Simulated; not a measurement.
# ZnCrC6N6: what a guessed cell relaxes into

Aim: relax a trial structure of ZnCrC6N6 and see where it ends.

Method: DFT PBE, scalar-relativistic, plane waves, PAW.

## 1. Starting point

The structure is cubic, space group Fm-3m (No. 225). The conventional cell has a = 10.231 Å, b = 10.231 Å, c = 10.231 Å, α = 90.00°, β = 90.00°, γ = 90.00°. Around Zn (site symmetry m-3m) lie 6 N at 2.01 Å. Cr (site symmetry m-3m) has 6 C at 1.94 Å in its first shell of neighbours. C (site symmetry 4mm) has 1 N at 1.17 Å and 1 Cr at 1.94 Å in its first shell of neighbours. N (site symmetry 4mm) is surrounded by 1 C at 1.17 Å and 1 Zn at 2.01 Å.

Coordinates:

```
Zn Cr C N
1.0
     0.00000    5.11550    5.11550
     5.11550    0.00000    5.11550
     5.11550    5.11550    0.00000
Zn Cr C N
1 1 6 6
Cartesian
  5.1155 5.1155 5.1155
  0.0000 0.0000 0.0000
  1.9380 5.1155 5.1155
  5.1155 1.9380 5.1155
  5.1155 5.1155 1.9380
  8.2930 5.1155 5.1155
  5.1155 8.2930 5.1155
  5.1155 5.1155 8.2930
  3.1080 5.1155 5.1155
  5.1155 3.1080 5.1155
  5.1155 5.1155 3.1080
  7.1230 5.1155 5.1155
  5.1155 7.1230 5.1155
  5.1155 5.1155 7.1230
```

A structure generator made this guess: cyanide-bridged rock-salt net of two metals, 0 guest cations a cell (Fm-3m, No. 225). Its size is a rough estimate.

## 2. A first look at the guess

input.yaml reads:

```yaml
crystal:
  lattice:
    - [0.0, 5.1155, 5.1155]
    - [5.1155, 0.0, 5.1155]
    - [5.1155, 5.1155, 0.0]
  atoms:
    - { symbol: Zn, position: [0.5, 0.5, 0.5] }
    - { symbol: Cr, position: [0.0, 0.0, 0.0], spin: 3.0 }
    - { symbol: C, position: [0.8105757, 0.1894243, 0.1894243] }
    - { symbol: C, position: [0.1894243, 0.8105757, 0.1894243] }
    - { symbol: C, position: [0.1894243, 0.1894243, 0.8105757] }
    - { symbol: C, position: [0.1894243, 0.8105757, 0.8105757] }
    - { symbol: C, position: [0.8105757, 0.1894243, 0.8105757] }
    - { symbol: C, position: [0.8105757, 0.8105757, 0.1894243] }
    - { symbol: "N", position: [0.69621738, 0.30378262, 0.30378262] }
    - { symbol: "N", position: [0.30378262, 0.69621738, 0.30378262] }
    - { symbol: "N", position: [0.30378262, 0.30378262, 0.69621738] }
    - { symbol: "N", position: [0.30378262, 0.69621738, 0.69621738] }
    - { symbol: "N", position: [0.69621738, 0.30378262, 0.69621738] }
    - { symbol: "N", position: [0.69621738, 0.69621738, 0.30378262] }
basis:
  ecutwfc: 420
kpoints:
  mp_grid: { grid: [4, 4, 4] }
hamiltonian:
  xc: pbe
scf:
  occupations: { method: gaussian, width: 0.1 }
  lower_state_search: "off"
output:
  forces: true
  stress: true
  eigenvalues: true
  populations: true
magnetization:
  spin_polarized: true
```

Started as:

```
$ dft run input.yaml --threads 1 --pin off --max-ram 2560MiB --backend cpu --events-out ev --progress --plain --runs-dir out
```

Standard output:

```text
Warning: RAYON_NUM_THREADS=1 ignored (pool sized by the plan → 1); use --threads N
Engine: dft, x86_64-unknown-linux-gnu
Pseudopotentials: kind: paw
Pseudopotential: Zn, paw, valence charge 12, recommended cutoff 420 eV (normal), Zn.paw
Pseudopotential: Cr, paw, valence charge 14, recommended cutoff 420 eV (normal), Cr.paw
Pseudopotential: C, paw, valence charge 4, recommended cutoff 420 eV (normal), C.paw
Pseudopotential: N, paw, valence charge 5, recommended cutoff 420 eV (normal), N.paw
Functional definition: PBE
  parameter kappa = 0.804
  parameter beta = 0.06672455060314922
  exchange = pbe_x(kappa = kappa, mu = beta*pi^2/3)
  correlation = pbe_c(beta = beta)
Crystal: 14 atoms, lattice volume = 267.728 Å³
Basis set: ecut = 420 eV, 5209 PW (Γ), exchange–correlation on 100×100×100 points (8 copies of the dense FFT grid, shifted against one another)
Bands: 56, of which v1, the nominal top of the filled ones, is band 40 counted from 1 (39 counted from 0)
Symmetry: 48 space group operations
Space group: Fm-3m (ITA 225), of the structure as read, at distance tolerance 6.4e-5 Å
Magnetic group: BNS 225.116 (UNI 1618), of the structure as read, at distance tolerance 6.4e-5 Å
k-points: 8 of 64
Non-local potential: Zn, projectors of the file, l = 0: 2, l = 1: 2, l = 2: 3, l = 3: 1
Non-local potential: Cr, projectors of the file, l = 0: 3, l = 1: 2, l = 2: 3, l = 3: 1
Non-local potential: C, projectors of the file, l = 0: 2, l = 1: 2, l = 2: 1
Non-local potential: N, projectors of the file, l = 0: 2, l = 1: 2, l = 2: 1
PAW form: soft (Blöchl's): semilocal exchange-correlation on the pseudo side does not see the compensation charge
PAW one-centre angular grid: Zn, 590 points (default); XC on 64 Gauss nodes
PAW one-centre angular grid: Cr, 590 points (default); XC on 64 Gauss nodes
PAW one-centre angular grid: C, 110 points (default); XC on 64 Gauss nodes
PAW one-centre angular grid: N, 110 points (default); XC on 64 Gauss nodes
Initial density: superposition of atomic densities (chi_scale 0.1, normalization cell, long waves kept (reshape's long-wave potential 0.16 eV rms))
Starting moments: Σ|m| = 3 μB on 1 of 14 sites
Initial wavefunctions: pseudopotential atomic-orbital guess
Functional: x = pbe(κ = 0.804, μ = 0.2195149727645171), c = pbe(β = 0.06672455060314922)
SCF iter   1: F=—  HF=-10506.470282 eV  |F-HF|=—  |Δ(HF+E_count)|=         —  Δρ=5.20e-2 (↑4.87e-2 ↓5.20e-2)  dr2=2.12e1  dr2_m=4.13e-1  M=2.000 μB ∫|m|=2.515 μB  β_m=0.30  ethr=3.10e-3  ⟨swp⟩=5.8  Hψ=3623  notcnv=0
preconditioner: auto → none  [metal: Δε(μ)=0.071 eV  Ē_g=11.514 eV  σ=0.100 eV  W_gap=0.38  n_scr=58 (ndim 8)  ℏωp=19.3 eV  f_vac=0.286  D(μ)=9.22/eV (n_scr^D=64)  sad-step TF]
SCF iter   2: F=—  HF=-10503.089412 eV  |F-HF|=—  |Δ(HF+E_count)|=    3.38e0  Δρ=3.56e-2 (↑3.19e-2 ↓3.56e-2)  dr2=1.13e1  dr2_m=2.64e-1  M=2.219 μB ∫|m|=2.765 μB  β_m=0.30  ethr=3.10e-3  ⟨swp⟩=2.0  Hψ=1579  notcnv=0  defer=154
Mixer restart at iter 2: flushing history
spin-set hold released at iteration 2 (the charge has settled, or the pull on large starting moments outlasts its swing): the magnetisation degrees of freedom join the quasi-Newton model from the next iteration; the mixer history was flushed
SCF iter   3: F=—  HF=-10500.739165 eV  |F-HF|=—  |Δ(HF+E_count)|=    2.35e0  Δρ=3.61e-2 (↑3.61e-2 ↓2.24e-2)  dr2=8.02e0  dr2_m=4.57e-1  M=2.000 μB ∫|m|=2.416 μB  β_m=0.35  ethr=3.10e-3  ⟨swp⟩=3.1  Hψ=1754  notcnv=0  defer=149
SCF iter   4: F=—  HF=-10503.067203 eV  |F-HF|=—  |Δ(HF+E_count)|=    2.33e0  Δρ=9.36e-2 (↑5.86e-2 ↓9.36e-2)  dr2=9.96e1  dr2_m=8.72e-1  M=1.680 μB ∫|m|=2.102 μB  β_m=0.15  ethr=3.10e-3  ⟨swp⟩=3.0  Hψ=1866  notcnv=0  defer=156  recentre
SCF iter   5: F=—  HF=-10499.808879 eV  |F-HF|=—  |Δ(HF+E_count)|=    3.26e0  Δρ=2.36e-2 (↑2.36e-2 ↓1.46e-2)  dr2=3.49e0  dr2_m=1.74e-1  M=2.000 μB ∫|m|=2.448 μB  β_m=0.18  ethr=3.10e-3  ⟨swp⟩=3.1  Hψ=1931  notcnv=0  defer=104
SCF iter   6: F=—  HF=-10499.518258 eV  |F-HF|=—  |Δ(HF+E_count)|=   2.91e-1  Δρ=1.27e-2 (↑1.27e-2 ↓1.04e-2)  dr2=1.53e0  dr2_m=3.03e-2  M=2.000 μB ∫|m|=2.479 μB  β_m=0.39  ethr=3.10e-3  ⟨swp⟩=2.0  Hψ=1151  notcnv=0  defer=137
SCF iter   7: F=—  HF=-10499.242249 eV  |F-HF|=—  |Δ(HF+E_count)|=   2.76e-1  Δρ=4.77e-3 (↑4.77e-3 ↓4.54e-3)  dr2=2.15e-1  dr2_m=3.62e-3  M=2.054 μB ∫|m|=2.566 μB  β_m=0.34  ethr=1.91e-3  ⟨swp⟩=2.3  Hψ=1423  notcnv=0  defer=138
SCF iter   8: F=—  HF=-10499.236685 eV  |F-HF|=—  |Δ(HF+E_count)|=   5.56e-3  Δρ=9.60e-3 (↑9.60e-3 ↓6.53e-3)  dr2=4.85e-1  dr2_m=7.86e-2  M=2.535 μB ∫|m|=3.007 μB  β_m=0.55  ethr=2.69e-4  ⟨swp⟩=2.1  Hψ=1162  notcnv=0  defer=138  recentre
SCF iter   9: F=—  HF=-10499.251969 eV  |F-HF|=—  |Δ(HF+E_count)|=   1.53e-2  Δρ=5.48e-3 (↑5.48e-3 ↓4.64e-3)  dr2=2.60e-1  dr2_m=1.19e-2  M=2.005 μB ∫|m|=2.578 μB  β_m=0.47  ethr=2.69e-4  ⟨swp⟩=2.0  Hψ=1220  notcnv=0  defer=138
SCF iter  10: F=—  HF=-10499.229038 eV  |F-HF|=—  |Δ(HF+E_count)|=   2.29e-2  Δρ=1.74e-3 (↑1.74e-3 ↓1.32e-3)  dr2=2.77e-2  dr2_m=4.82e-4  M=2.160 μB ∫|m|=2.727 μB  β_m=0.56  ethr=2.69e-4  ⟨swp⟩=1.0  Hψ=1040  notcnv=0  defer=137
SCF iter  11: F=—  HF=-10499.230200 eV  |F-HF|=—  |Δ(HF+E_count)|=   1.16e-3  Δρ=3.06e-3 (↑3.06e-3 ↓2.67e-3)  dr2=5.24e-2  dr2_m=1.09e-2  M=2.387 μB ∫|m|=2.941 μB  β_m=0.74  ethr=3.46e-5  ⟨swp⟩=1.4  Hψ=814  notcnv=0  defer=137  recentre
SCF iter  12: F=—  HF=-10499.230324 eV  |F-HF|=—  |Δ(HF+E_count)|=   1.24e-4  Δρ=1.07e-3 (↑8.53e-4 ↓1.07e-3)  dr2=6.51e-3  dr2_m=7.84e-4  M=2.253 μB ∫|m|=2.854 μB  β_m=0.58  ethr=3.46e-5  ⟨swp⟩=2.3  Hψ=1187  notcnv=0  defer=137
SCF iter  13: F=—  HF=-10499.231334 eV  |F-HF|=—  |Δ(HF+E_count)|=   1.01e-3  Δρ=2.31e-3 (↑2.31e-3 ↓1.76e-3)  dr2=4.86e-2  dr2_m=3.89e-3  M=2.187 μB ∫|m|=2.802 μB  β_m=0.36  ethr=8.14e-6  ⟨swp⟩=2.2  Hψ=1455  notcnv=0  defer=137  recentre
SCF iter  14: F=—  HF=-10499.230016 eV  |F-HF|=—  |Δ(HF+E_count)|=   1.32e-3  Δρ=1.67e-3 (↑1.67e-3 ↓1.51e-3)  dr2=2.02e-2  dr2_m=2.56e-3  M=2.213 μB ∫|m|=2.827 μB  β_m=0.38  ethr=8.14e-6  ⟨swp⟩=2.0  Hψ=1012  notcnv=0  defer=137
SCF iter  15: F=—  HF=-10499.229041 eV  |F-HF|=—  |Δ(HF+E_count)|=   9.75e-4  Δρ=2.61e-4 (↑2.61e-4 ↓1.64e-4)  dr2=5.03e-4  dr2_m=2.22e-5  M=2.281 μB ∫|m|=2.882 μB  β_m=0.55  ethr=8.14e-6  ⟨swp⟩=1.0  Hψ=753  notcnv=0  defer=137
SCF iter  16: F=—  HF=-10499.229058 eV  |F-HF|=—  |Δ(HF+E_count)|=   1.71e-5  Δρ=2.32e-4 (↑2.32e-4 ↓1.78e-4)  dr2=3.40e-4  dr2_m=4.37e-5  M=2.288 μB ∫|m|=2.895 μB  β_m=0.77  ethr=6.29e-7  ⟨swp⟩=1.1  Hψ=760  notcnv=0  defer=137
SCF iter  17: F=—  HF=-10499.229051 eV  |F-HF|=—  |Δ(HF+E_count)|=   7.10e-6  Δρ=3.40e-5 (↑3.40e-5 ↓1.73e-5)  dr2=7.04e-6  dr2_m=3.74e-7  M=2.298 μB ∫|m|=2.904 μB  β_m=0.58  ethr=4.25e-7  ⟨swp⟩=1.0  Hψ=753  notcnv=0  defer=137
SCF iter  18: F=—  HF=-10499.228844 eV  |F-HF|=—  |Δ(HF+E_count)|=   2.07e-4  Δρ=5.83e-5 (↑5.83e-5 ↓2.72e-5)  dr2=1.95e-5  dr2_m=1.45e-6  M=2.296 μB ∫|m|=2.902 μB  β_m=0.58  ethr=8.80e-9  ⟨swp⟩=2.0  Hψ=1238  notcnv=0  defer=137
SCF iter  19: F=—  HF=-10499.228844 eV  |F-HF|=—  |Δ(HF+E_count)|=   7.08e-7  Δρ=9.00e-6 (↑8.24e-6 ↓9.00e-6)  dr2=5.01e-7  dr2_m=9.11e-8  M=2.299 μB ∫|m|=2.906 μB  β_m=0.60  ethr=8.80e-9  ⟨swp⟩=1.5  Hψ=831  notcnv=0  defer=137
iter 20 met the thresholds in force, and the SCF goes on: an eigenvalue changes by 0.63 meV, over its tolerance of 0.50 meV (output.eigenvalues, Limitations)
SCF iter  20: F=-10499.228844 eV  HF=-10499.228844 eV  |F-HF|=1.81e-8  |Δ(HF+E_count)|=   9.22e-9  Δρ=1.93e-6 (↑1.93e-6 ↓1.29e-6)  dr2=1.88e-8  dr2_m=3.51e-9  M=2.299 μB ∫|m|=2.906 μB  β_m=0.69  ethr=1.25e-10  ⟨swp⟩=9.6  Hψ=4015  notcnv=0
SCF iter  21: F=-10499.228844 eV  HF=-10499.228844 eV  |F-HF|=9.75e-9  |Δ(HF+E_count)|=   1.54e-9  Δρ=1.01e-6 (↑8.45e-7 ↓1.01e-6)  dr2=1.02e-8  dr2_m=5.67e-10  M=2.299 μB ∫|m|=2.906 μB  ethr=2.35e-11  ⟨swp⟩=1.6  Hψ=2230  notcnv=0
SCF 1 converged in 21 iterations: F = -10499.228844 eV  dr2 = 1.02e-8
SCF converged after 21 iterations
an eigenvalue changed by more than its tolerance at an iteration that met the thresholds in force, so the SCF went on 1 time: the last check found none over its tolerance
Magnetization: 2.2990 μB (41.1495 up, 38.8505 down)
Absolute magnetization: 2.9065 μB (∫|ρ↑−ρ↓|, with the PAW one-centre terms)
Spin contamination: 0.0513 ħ² per cell (⟨S²⟩ above its minimum at these occupations)
Per-site moments (μB) at R_I (Å): [(0.05529517562112319, 0.8280937560967498), (1.4921242823693575, 0.79942500548625), (-0.01708284823999046, 0.48262498841700013), (-0.017082848239990466, 0.48262498841700013), (-0.017082848239990466, 0.48262498841700013), (-0.017082848239990508, 0.48262498841700013), (-0.01708284823999052, 0.48262498841700013), (-0.017082848239990473, 0.48262498841700013), (0.037593100733860955, 0.48262498841700013), (0.037593100733860976, 0.48262498841700013), (0.03759310073386092, 0.48262498841700013), (0.037593100733861, 0.48262498841700013), (0.037593100733860976, 0.48262498841700013), (0.03759310073386096, 0.48262498841700013)]
Free energy (F): -10499.228844 eV
Harris-Foulkes:  -10499.228844 eV  (|F-HF|=9.75e-9)
Internal energy: -10499.174906 eV  (E = F + TS)
E sigma→0 (E₀):  -10499.201875 eV
Entropy (-TS):   -0.053938 eV (-3.853 meV/atom)
Fermi energy:    -1.072399 eV
--- Per-component energies (eV) ---
  E_band       = -862.003222
  E_kinetic    = 1758.592094
  E_local      = -9990.019641  (includes V_loc(G=0)·N_el)
  E_nonlocal   = 1149.894845
  E_hartree    = 4013.853796
  E_xc         = -907.032106
  E_vxc        = -1019.138544  (∫ρ·V_xc dr)
  E_paw        = -4381.694336  (= ΣΔE_a)
  E_vpaw       = -789.044296  (= ΣTr[D̂ρ^β])
  E_aug_tail   = 0.000633  (compensation charges beyond the density's cutoff)
  E_ewald      = -2142.770192
  E_smearing   = -0.053938  (= −TS)
  E_closure    = -0.000000  (closes the sum)
  Σ components = -10499.228844   (vs F -10499.228844, Δ=0.00e0)
--- Forces (eV/Å), atoms counted from 1 ---
  atom   1  Zn     0.00000000    -0.00000000    -0.00000000
  atom   2  Cr     0.00000000    -0.00000000    -0.00000000
  atom   3  C      1.23395262     0.00000000    -0.00000000
  atom   4  C     -0.00000000     1.23395262     0.00000000
  atom   5  C      0.00000000     0.00000000     1.23395262
  atom   6  C     -1.23395262     0.00000000     0.00000000
  atom   7  C      0.00000000    -1.23395262     0.00000000
  atom   8  C      0.00000000    -0.00000000    -1.23395262
  atom   9  N     -1.33738897    -0.00000000     0.00000000
  atom  10  N      0.00000000    -1.33738897     0.00000000
  atom  11  N      0.00000000    -0.00000000    -1.33738897
  atom  12  N      1.33738897     0.00000000     0.00000000
  atom  13  N     -0.00000000     1.33738897     0.00000000
  atom  14  N      0.00000000     0.00000000     1.33738897
  max |Σ_I F_I| component: 2.34e-16 eV/Å
--- Stress (GPa, compression-positive) ---
        5.716241      -0.000000       0.000000
       -0.000000       5.716241      -0.000000
        0.000000       0.000000       5.716241
  P = ⅓ Tr σ = 5.7162 GPa (57.162 kbar)
--- Band table (eV; the first three rows and the last of 16) ---
  k-point 0 ↑: bands = ["-73.1240", "-44.4562", "-44.4562", "-44.4562", "-17.3446", "-17.0484", "-17.0484", "-17.0484", "-16.9547", "-16.9547", "-9.0093", "-7.0445", "-7.0445", "-6.6648", "-6.5598", "-6.5598", "-6.5598", "-5.4371", "-5.4371", "-5.2246", "-5.2246", "-5.2246", "-3.9949", "-3.9949", "-3.9949", "-3.7337", "-3.7337", "-3.7337", "-2.8865", "-2.8865", "-2.8865", "-2.7625", "-2.7625", "-2.7625", "-2.3032", "-2.3032", "-2.3032", "-1.6372", "-1.6372", "-1.3271", "-1.3271", "-1.3271", "4.1777", "4.1777", "4.5524", "4.5524", "4.5524", "5.0045", "5.0045", "5.0045", "5.5384", "5.7166", "5.7166", "5.7166", "7.3755", "7.4196"]
  k-point 1 ↑: bands = ["-73.1240", "-44.4562", "-44.4562", "-44.4562", "-17.3119", "-17.0857", "-17.0379", "-17.0379", "-16.9660", "-16.9660", "-8.8169", "-7.4975", "-7.0294", "-7.0294", "-6.5832", "-6.5832", "-5.7584", "-5.2674", "-5.2674", "-5.2000", "-5.1723", "-5.1723", "-4.1690", "-4.1503", "-4.1503", "-3.9692", "-3.9692", "-3.8420", "-2.9556", "-2.9556", "-2.8096", "-2.7596", "-2.7596", "-2.7180", "-2.3977", "-2.3268", "-2.3268", "-1.4087", "-1.4087", "-1.2536", "-1.2329", "-1.2329", "4.1182", "4.1182", "4.5827", "4.6721", "4.6721", "4.8981", "5.1304", "5.1304", "5.6609", "5.6609", "5.8927", "5.9048", "7.0647", "7.0647"]
  k-point 2 ↑: bands = ["-73.1240", "-44.4562", "-44.4562", "-44.4562", "-17.2615", "-17.1405", "-17.0220", "-17.0220", "-16.9826", "-16.9826", "-8.3412", "-8.2109", "-7.0126", "-7.0126", "-6.6080", "-6.6080", "-5.2343", "-5.2041", "-5.1431", "-5.1431", "-4.8259", "-4.8259", "-4.6839", "-4.6839", "-4.4279", "-4.0570", "-4.0570", "-3.9576", "-3.0249", "-3.0249", "-2.6728", "-2.6243", "-2.6199", "-2.6199", "-2.6005", "-2.4772", "-2.4772", "-1.1958", "-1.1958", "-1.1851", "-1.1490", "-1.1490", "4.0622", "4.0622", "4.6610", "4.7473", "4.9512", "4.9512", "5.0000", "5.0000", "5.8225", "5.8225", "6.1730", "6.5985", "6.5985", "6.7546"]
  k-point 7 ↓: bands = ["-71.2071", "-42.5791", "-42.5791", "-42.5791", "-17.1690", "-17.0368", "-16.9806", "-16.9806", "-16.9187", "-16.9020", "-8.2742", "-8.0766", "-6.9413", "-6.7049", "-6.3453", "-6.3453", "-5.7988", "-5.0916", "-5.0916", "-5.0864", "-5.0312", "-4.6368", "-4.5968", "-4.3067", "-4.3067", "-3.6866", "-3.6866", "-3.5868", "-2.8526", "-2.8526", "-2.7910", "-2.7395", "-2.5779", "-2.5442", "-2.5442", "-2.0598", "-2.0598", "-1.4256", "-1.2111", "0.3904", "0.3904", "0.6024", "4.6399", "4.7080", "4.9191", "4.9191", "5.2926", "5.4007", "5.4389", "5.4389", "5.6946", "5.6946", "5.9151", "6.1838", "6.8999", "6.8999"]
--- Löwdin populations: 14 sites ---
  site symbol       q [e]    m [muB]
     0     Zn     10.4277     0.0441
     1     Cr     13.0905     1.9407
     2      C      4.0214    -0.0644
     3      C      4.0214    -0.0644
     4      C      4.0214    -0.0644
     5      C      4.0214    -0.0644
     6      C      4.0214    -0.0644
     7      C      4.0214    -0.0644
     8      N      5.2594     0.1132
     9      N      5.2594     0.1132
    10      N      5.2594     0.1132
    11      N      5.2594     0.1132
    12      N      5.2594     0.1132
    13      N      5.2594     0.1132
  spilling = 0.009969 (of n_electrons = 80.000000)
```

Run time: 10 s. Hardware: 1 thread of AMD EPYC 9R45 (Zen 5), shared host; peak memory 0.75 GiB.

By site:

| atom | moment in the atom's sphere (μB) | Löwdin electrons |
| --- | --- | --- |
| Zn1 | 0.06 | 10.43 |
| Cr2 | 1.49 | 13.09 |
| C3 | -0.02 | 4.02 |
| C4 | -0.02 | 4.02 |
| C5 | -0.02 | 4.02 |
| C6 | -0.02 | 4.02 |
| C7 | -0.02 | 4.02 |
| C8 | -0.02 | 4.02 |
| N9 | 0.04 | 5.26 |
| N10 | 0.04 | 5.26 |
| N11 | 0.04 | 5.26 |
| N12 | 0.04 | 5.26 |
| N13 | 0.04 | 5.26 |
| N14 | 0.04 | 5.26 |

The Löwdin counts miss 0.80 of the 80 electrons, which the atomic orbitals do not span, so they are no charges.

Read-out: pressure 5.7 GPa, largest force 1.34 eV/Å, gap on this mesh none (metal). A guess like this is first relaxed loosely on the coarse mesh.

(Continued in part 2 of 4.)
